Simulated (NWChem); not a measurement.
# Correlation energy of trans-dichloroethylene (C$_{2}$H$_{2}$Cl$_{2}$)

```
C
C 1 1.3343
H 1 1.0918 2 123.16
H 2 1.0918 1 123.16 3 180.00
Cl 1 1.7357 3 114.86 2 180.00
Cl 2 1.7357 4 114.86 1 180.00
```
Charge 0, spin multiplicity 1.

Program: NWChem. All single points use one geometry, from B3LYP/def2-SVP, a minimum by its harmonic frequencies.

Basis set: cc-pVDZ. Each correlation energy counts from its own Hartree-Fock reference.

The correlated methods keep 12 core orbitals frozen. Coupled-cluster values serve here as a point of comparison, not as the truth.

Question: One of these methods gave a correlation energy of -575.1 mHa. Which?
A) CCSD
B) CCSD+T(CCSD)
C) SCS-MP2
D) CR-CCSD[T]

Answer: A, CCSD. The others give -594.1 (CCSD+T(CCSD)), -521.9 (SCS-MP2), -588.9 (CR-CCSD[T]).
